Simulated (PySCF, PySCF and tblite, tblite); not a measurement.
# C₈H₁₂O: conformers and averaged spectra, part 4 of 4

PySCF and tblite. Atoms count from 0.

## Step 14: Single-point energy, conformer 2: OLYP/cc-pVDZ in cyclohexane

The job: settings as JSON, then the geometry in Å.

```
{"job": {"xc": "OLYP", "basis": "cc-pVDZ", "solvent": "cyclohexane", "kind": "sp"}, "charge": 0, "multiplicity": 1}
C     -2.153900    -0.961926    -0.109275
C     -1.155179     0.193030    -0.145837
C     -0.958235     0.766187     1.255375
C      0.185828    -0.253494    -0.770880
C      0.997236    -1.109481     0.151540
C      2.183400    -0.582979     0.448910
C      2.365347     0.702998    -0.235934
O      3.307662     1.452690    -0.153394
C      1.127232     0.915053    -1.093217
H     -3.108947    -0.617027     0.280272
H     -2.318412    -1.365171    -1.106255
H     -1.797605    -1.763352     0.533090
H     -1.566815     0.977191    -0.791786
H     -0.211137     1.555683     1.258244
H     -1.893560     1.180449     1.624796
H     -0.631899    -0.011039     1.942826
H     -0.050524    -0.820850    -1.678096
H      0.618762    -2.049252     0.517701
H      2.934490    -0.999155     1.096300
H      0.687877     1.889357    -0.883460
H      1.429459     0.918032    -2.141393
```

The log of the run:

```text
coarse grid: 17216 points
cycle   1  E = -386.9422631198  dE =  1.027e+00  |g| = 9.411e-01  |ddm| = 9.002e+00
cycle   2  E = -386.1654695054  dE =  7.768e-01  |g| = 2.051e+00  |ddm| = 5.214e+00
cycle   3  E = -387.0902431170  dE = -9.248e-01  |g| = 4.763e-01  |ddm| = 3.884e+00
cycle   4  E = -387.1457845761  dE = -5.554e-02  |g| = 9.534e-02  |ddm| = 8.558e-01
cycle   5  E = -387.1464541940  dE = -6.696e-04  |g| = 7.807e-02  |ddm| = 2.320e-01
cycle   6  E = -387.1480085036  dE = -1.554e-03  |g| = 2.057e-02  |ddm| = 1.360e-01
cycle   7  E = -387.1481240523  dE = -1.155e-04  |g| = 5.034e-03  |ddm| = 3.367e-02
cycle   8  E = -387.1481299149  dE = -5.863e-06  |g| = 1.295e-03  |ddm| = 8.924e-03
final grid: 165336 points
cycle   9  E = -387.1580497843  dE = -3.973e-06  |g| = 2.743e-02  |ddm| = 1.442e-01
cycle  10  E = -387.1570048409  dE =  1.045e-03  |g| = 7.429e-02  |ddm| = 1.369e-01
cycle  11  E = -387.1582058658  dE = -1.201e-03  |g| = 8.356e-03  |ddm| = 1.021e-01
cycle  12  E = -387.1582231206  dE = -1.725e-05  |g| = 8.059e-04  |ddm| = 1.441e-02
cycle  13  E = -387.1582232215  dE = -1.009e-07  |g| = 4.857e-04  |ddm| = 1.760e-03
cycle  14  E = -387.1582232833  dE = -6.181e-08  |g| = 1.298e-04  |ddm| = 8.186e-04
cycle  15  E = -387.1582232873  dE = -4.002e-09  |g| = 4.488e-05  |ddm| = 2.408e-04
cycle  16  E = -387.1582232878  dE = -4.829e-10  |g| = 1.052e-05  |ddm| = 7.803e-05
converged SCF energy = -387.1582232878
```

Run time: 41 s. Hardware: 1 thread of Intel Xeon at 2.50GHz, shared host; peak memory 0.8 GiB.

This run: HOMO -5.03 eV, LUMO -1.83 eV; dipole 3.89 D.

## Step 15: Shieldings, conformer 3: LDA/pcSseg-1 in cyclohexane

The job: settings as JSON, then the geometry in Å.

```
{"job": {"xc": "LDA", "basis": "pcSseg-1", "solvent": "cyclohexane", "scf": {"aux": "def2-universal-jkfit"}, "kind": "nmr", "pop": false}, "charge": 0, "multiplicity": 1}
C      1.650778    -0.708971     1.263708
C      0.982078     0.265242     0.294726
C      1.974563     0.655592    -0.799503
C     -0.294078    -0.371017    -0.293167
C     -0.980062     0.482085    -1.316747
C     -2.263576     0.706139    -1.042706
C     -2.648920     0.042320     0.208113
O     -3.741849     0.012338     0.719167
C     -1.391081    -0.615783     0.753085
H      0.971546    -1.012558     2.055501
H      1.979465    -1.600828     0.733798
H      2.520682    -0.245010     1.722675
H      0.692089     1.169448     0.841590
H      2.909374     0.983550    -0.350540
H      2.187114    -0.194819    -1.444397
H      1.594412     1.470426    -1.409429
H      0.000497    -1.314109    -0.769512
H     -0.458351     0.838580    -2.188483
H     -2.962663     1.273697    -1.630574
H     -1.154342    -0.147121     1.708947
H     -1.576600    -1.672258     0.943279
```

The log of the run:

```text
final grid: 165336 points
cycle   1  E = -383.5919144395  dE =  9.972e-01  |g| = 9.972e-01  |ddm| = 4.190e+00
cycle   2  E = -382.7979277035  dE =  7.940e-01  |g| = 2.131e+00  |ddm| = 4.310e+00
cycle   3  E = -383.7443206531  dE = -9.464e-01  |g| = 5.402e-01  |ddm| = 3.741e+00
cycle   4  E = -383.8100303331  dE = -6.571e-02  |g| = 8.608e-02  |ddm| = 5.620e-01
cycle   5  E = -383.8102536609  dE = -2.233e-04  |g| = 7.783e-02  |ddm| = 1.494e-01
cycle   6  E = -383.8117926036  dE = -1.539e-03  |g| = 2.021e-02  |ddm| = 9.007e-02
cycle   7  E = -383.8118928634  dE = -1.003e-04  |g| = 6.285e-03  |ddm| = 1.989e-02
cycle   8  E = -383.8119021190  dE = -9.256e-06  |g| = 8.861e-04  |ddm| = 6.827e-03
cycle   9  E = -383.8119022708  dE = -1.518e-07  |g| = 3.993e-04  |ddm| = 1.135e-03
cycle  10  E = -383.8119023070  dE = -3.612e-08  |g| = 6.735e-05  |ddm| = 3.976e-04
cycle  11  E = -383.8119023080  dE = -1.026e-09  |g| = 1.544e-05  |ddm| = 9.122e-05
cycle  12  E = -383.8119023080  dE = -3.615e-11  |g| = 1.004e-05  |ddm| = 2.490e-05
converged SCF energy = -383.8119023080

GIAO shielding tensors (ppm)
atom      isotropic    diamagn.    paramagn.     s11        s22        s33       span
  0 C      157.149     248.778     -91.629    139.455    146.699    185.293     45.839
  1 C      140.756     246.813    -106.057    125.058    141.469    155.740     30.682
  2 C      160.328     248.739     -88.411    146.387    150.190    184.408     38.022
  3 C      123.179     249.854    -126.676    109.899    119.759    139.879     29.980
  4 C       -2.493     256.100    -258.593   -133.696    -20.035    146.252    279.948
  5 C       35.962     255.034    -219.072    -57.974     36.518    129.342    187.316
  6 C      -35.276     250.357    -285.633   -101.761    -52.429     48.361    150.122
  7 O     -283.507     394.125    -677.631   -859.176   -336.100    344.756   1203.931
  8 C      135.028     253.144    -118.115    118.225    130.928    155.931     37.706
  9 H       29.903      30.805      -0.902     24.446     29.607     35.656     11.210
 10 H       30.551      30.684      -0.133     27.757     28.261     35.637      7.880
 11 H       30.109      29.640       0.469     25.858     27.529     36.939     11.081
 12 H       29.941      32.910      -2.969     27.604     28.488     33.729      6.125
 13 H       30.151      29.485       0.666     25.690     28.081     36.683     10.992
 14 H       30.487      30.731      -0.243     27.506     28.215     35.741      8.235
 15 H       29.647      30.720      -1.073     24.514     28.159     36.268     11.753
 16 H       28.698      32.836      -4.139     26.559     27.652     31.882      5.324
 17 H       22.797      31.866      -9.069     17.271     22.580     28.540     11.269
 18 H       24.953      30.289      -5.335     23.292     24.587     26.981      3.689
 19 H       29.250      31.669      -2.419     24.701     30.373     32.677      7.976
 20 H       28.663      30.209      -1.546     24.579     27.740     33.671      9.092
```

Wall time 53 s (1 thread of Intel Xeon at 2.50GHz, shared host); peak memory 1.1 GiB.

In short: HOMO -5.68 eV, LUMO -2.54 eV; dipole 4.43 D.

## Step 16: Single-point energy, conformer 3: OLYP/cc-pVDZ in cyclohexane

Changed since step 15:

```diff
@@ -1,2 +1,2 @@
-{"job": {"xc": "LDA", "basis": "pcSseg-1", "solvent": "cyclohexane", "scf": {"aux": "def2-universal-jkfit"}, "kind": "nmr", "pop": false}, "charge": 0, "multiplicity": 1}
+{"job": {"xc": "OLYP", "basis": "cc-pVDZ", "solvent": "cyclohexane", "kind": "sp"}, "charge": 0, "multiplicity": 1}
 C      1.650778    -0.708971     1.263708
```

The log of the run:

```text
coarse grid: 17216 points
cycle   1  E = -386.9450301900  dE =  1.024e+00  |g| = 9.397e-01  |ddm| = 9.005e+00
cycle   2  E = -386.1781167567  dE =  7.669e-01  |g| = 2.043e+00  |ddm| = 5.214e+00
cycle   3  E = -387.0938773770  dE = -9.158e-01  |g| = 4.694e-01  |ddm| = 3.869e+00
cycle   4  E = -387.1483401598  dE = -5.446e-02  |g| = 8.668e-02  |ddm| = 8.430e-01
cycle   5  E = -387.1488119496  dE = -4.718e-04  |g| = 7.334e-02  |ddm| = 2.215e-01
cycle   6  E = -387.1502162423  dE = -1.404e-03  |g| = 1.814e-02  |ddm| = 1.283e-01
cycle   7  E = -387.1503019173  dE = -8.568e-05  |g| = 5.561e-03  |ddm| = 3.054e-02
cycle   8  E = -387.1503094236  dE = -7.506e-06  |g| = 9.773e-04  |ddm| = 9.558e-03
final grid: 165336 points
cycle   9  E = -387.1598118080  dE =  3.109e-06  |g| = 2.780e-02  |ddm| = 1.420e-01
cycle  10  E = -387.1587589957  dE =  1.053e-03  |g| = 7.473e-02  |ddm| = 1.386e-01
cycle  11  E = -387.1599715832  dE = -1.213e-03  |g| = 8.622e-03  |ddm| = 1.033e-01
cycle  12  E = -387.1599898975  dE = -1.831e-05  |g| = 8.296e-04  |ddm| = 1.480e-02
cycle  13  E = -387.1599900097  dE = -1.123e-07  |g| = 4.828e-04  |ddm| = 1.828e-03
cycle  14  E = -387.1599900694  dE = -5.973e-08  |g| = 1.420e-04  |ddm| = 8.300e-04
cycle  15  E = -387.1599900747  dE = -5.252e-09  |g| = 4.082e-05  |ddm| = 2.672e-04
cycle  16  E = -387.1599900751  dE = -4.040e-10  |g| = 9.483e-06  |ddm| = 6.975e-05
converged SCF energy = -387.1599900751
```

Wall time 46 s (1 thread of Intel Xeon at 2.50GHz, shared host); peak memory 0.8 GiB.

This run: HOMO -5.04 eV, LUMO -1.82 eV; dipole 3.93 D.

## Step 17: The ensemble: properties at LDA/pcSseg-1 in cyclohexane

The job: settings as JSON, then the geometry in Å.

```
{"job": {"study": "conf", "smiles": "CC(C)[C@@H]1C=CC(=O)C1", "search": {"seed": 9899, "n_embed": 60, "ff_keep": 14, "window": 3.0, "nmax": 4, "temps": [150, 200, 250, 298.15, 400], "t_ref": 298.15, "order": 0.001}, "level": {"nmr": {"xc": "LDA", "basis": "pcSseg-1", "solvent": "cyclohexane", "scf": {"aux": "def2-universal-jkfit"}}, "sp": {"xc": "OLYP", "basis": "cc-pVDZ", "solvent": "cyclohexane"}, "change": "LDA/pcSseg-1; solvent cyclohexane; energies OLYP/cc-pVDZ; aux def2-universal-jkfit", "top": 4}, "kind": "conf"}, "charge": 0, "multiplicity": 1}
C     -0.975999     1.523527    -0.098023
C     -1.070717     0.132377     0.524178
C     -2.200414    -0.672938    -0.113147
C      0.266588    -0.634859     0.444927
C      1.371281     0.107313     1.132068
C      2.426277     0.324186     0.349840
C      2.201598    -0.242781    -0.986207
O      2.958135    -0.227823    -1.926465
C      0.816711    -0.871134    -0.966625
H     -1.908637     2.061720     0.055137
H     -0.170179     2.094515     0.357256
H     -0.792062     1.468429    -1.167775
H     -1.299900     0.255453     1.589627
H     -2.286799    -1.652110     0.352727
H     -3.146901    -0.151687     0.010116
H     -2.027292    -0.813938    -1.177020
H      0.114435    -1.592382     0.957401
H      1.270121     0.417724     2.159343
H      3.336280     0.833759     0.611573
H      0.207441    -0.411846    -1.742876
H      0.901115    -1.930562    -1.209710
```

The log of the run:

```text
conformer  sym    E(xTB)   E(DFT)   G(298.15 K)  weight  dipole/D
    1     C1      0.000    0.000    0.000   0.4924    3.926
    2     C1      0.009    0.287    0.425   0.2402    3.894
    3     C1      0.283    0.296    0.362   0.2674    3.931

mean shielding (ppm) by class
class atoms           150 K      200 K      250 K   298.15 K      400 K
  0 C  0            163.912    163.276    162.879    162.619    162.269
  1 C  1            144.949    144.695    144.537    144.433    144.294
  2 C  2            160.117    160.366    160.522    160.624    160.762
  3 C  3            125.632    125.556    125.509    125.478    125.437
  4 C  4             -4.292     -4.017     -3.845     -3.732      -3.58
  5 C  5             35.738      35.65     35.595     35.558     35.509
  6 C  6            -35.867    -35.808    -35.772    -35.748    -35.715
  7 O  7           -286.119   -285.922   -285.799   -285.719   -285.611
  8 C  8            140.512    139.914    139.541    139.296    138.967
  9 H  9,10,11       30.412     30.381     30.362     30.349     30.332
 10 H  12            29.282      29.32     29.343     29.359     29.379
 11 H  13,14,15      30.254     30.264     30.269     30.273     30.278
 12 H  16            28.089     28.121     28.141     28.154     28.171
 13 H  17            23.042     23.026     23.016     23.009       23.0
 14 H  18            24.942     24.938     24.936     24.935     24.933
 15 H  19            29.155     29.167     29.174     29.179     29.185
 16 H  20            28.885     28.857     28.839     28.828     28.813
```

Wall time 4.8 min (1 thread of Intel Xeon at 2.50GHz, shared host). This counts the runs that the step sums up.

Against the first level, at 298 K (shieldings, ppm; largest changes first):

```tsv
atoms	PBE0/pcSseg-1	LDA/pcSseg-1 in cyclohexane	change
C4	10.1	-3.7	-13.9
C6	-24.2	-35.7	-11.5
C3	135.8	125.5	-10.4
O7	-295.1	-285.7	+9.4
C5	44.7	35.6	-9.1
C8	147.3	139.3	-8.0
C1	151.3	144.4	-6.9
C0	166.9	162.6	-4.2
C2	164.5	160.6	-3.9
H17	23.84	23.01	-0.84
```

Weights: from PBE0/pcSseg-1 energies 1: 55 %, 2: 22 %, 3: 23 %; from OLYP/cc-pVDZ in cyclohexane energies 1: 49 %, 2: 24 %, 3: 27 % (with a dispersion term where the level has one and the same thermal terms, so they don't follow from the SCF energies alone). Times: 12 min and 4.8 min.

## Step 18: Summary of results

What follows sums up all 4 parts.

| quantity | value |
| --- | --- |
| conformers | 3; the first in weight is no. 1 (C1), 55 % at 298 K |
| root-mean-square dipole | 3.97 D |
| averaged $^{13}$C shifts (PBE0/pcSseg-1) | 211.1, 176.8, 142.2, 51.1, 39.6, 35.6, 22.4, 20.1 ppm |
| averaged $^{1}$H shifts (PBE0/pcSseg-1) | 7.87, 6.29, 2.79, 2.29, 1.94, 1.64, 0.97, 0.87 ppm |

What this shows: Conformer 1 leads with 55 % at 298 K, and its share goes from 73 % at 150 K to 50 % at 400 K. Among conformers over 5 %, C0 differs by 8.8 ppm, while the average moves by 1.9 ppm from 150 to 400 K. Among vicinal couplings, H12–H16 differs most between the conformers listed (4.0 for no. 1, 10.1 for no. 3, 2.7 for no. 2; average 5.1 Hz). Between PBE0/pcSseg-1 and LDA/pcSseg-1 in cyclohexane, C4 changes most, by 13.9 ppm of raw shielding; the energies behind both averages, dispersion terms included where typed, rank the same conformer first.
